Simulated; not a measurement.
# ZrBr: the cost of one run

Program: an electronic-structure code. Level of theory: DFT PBE, scalar-relativistic, plane waves, PAW. These are calculated values, not measurements.

**1. Starting point**

The structure is hexagonal, space group P-6m2 (No. 187). The conventional cell has a = 3.891 Å, b = 3.891 Å, c = 3.795 Å, α = 90.00°, β = 90.00°, γ = 120.00°. Around Zr (site symmetry -6m2) lie 6 Br at 2.94 Å. Br (site symmetry -6m2) has 6 Zr at 2.94 Å as nearest neighbours.

Structure file:

```xyz
2
Lattice="3.8911 0.0000 0.0000 -1.9456 3.3698 0.0000 0.0000 0.0000 3.7952" Properties=species:S:1:pos:R:3 pbc="T T T"
Zr    0.0000    0.0000    0.0000
Br    1.9456    1.1233    1.8976
```

This is candidate A: tungsten carbide type (P-6m2, No. 187).

(A quick probe on a coarse mesh, which set the mesh and smearing, is not shown.)

**3. Coarse relaxation (candidate A)**

File input.yaml:

```yaml
crystal:
  lattice:
    - [3.8911376906, 0.0, 0.0]
    - [-1.9455688453, 3.3698240897, 0.0]
    - [0.0, 0.0, 3.7952156789]
  atoms:
    - { symbol: Zr, position: [0.0, 0.0, 0.0] }
    - { symbol: Br, position: [0.6666666667, 0.3333333333, 0.5] }
basis:
  ecutwfc: 420
kpoints:
  mp_grid: { grid: [6, 6, 4] }
hamiltonian:
  xc: pbe
scf:
  occupations: { method: gaussian, width: 0.1 }
  lower_state_search: "off"
output:
  forces: true
  stress: true
  eigenvalues: true
relax:
  adjacent_minimum: "off"
  f_tol: 0.04
  max_steps: 70
  cell: { stress_tol: 0.4 }
```

Started as:

```
$ dft run input.yaml --threads 1 --pin off --max-ram 2560MiB --backend cpu --events-out ev --progress --plain --runs-dir out
```

What time and memory should one allow on 1 thread of Arm Neoverse V2, shared host?

About 12 s, with a peak of 0.31 GiB.
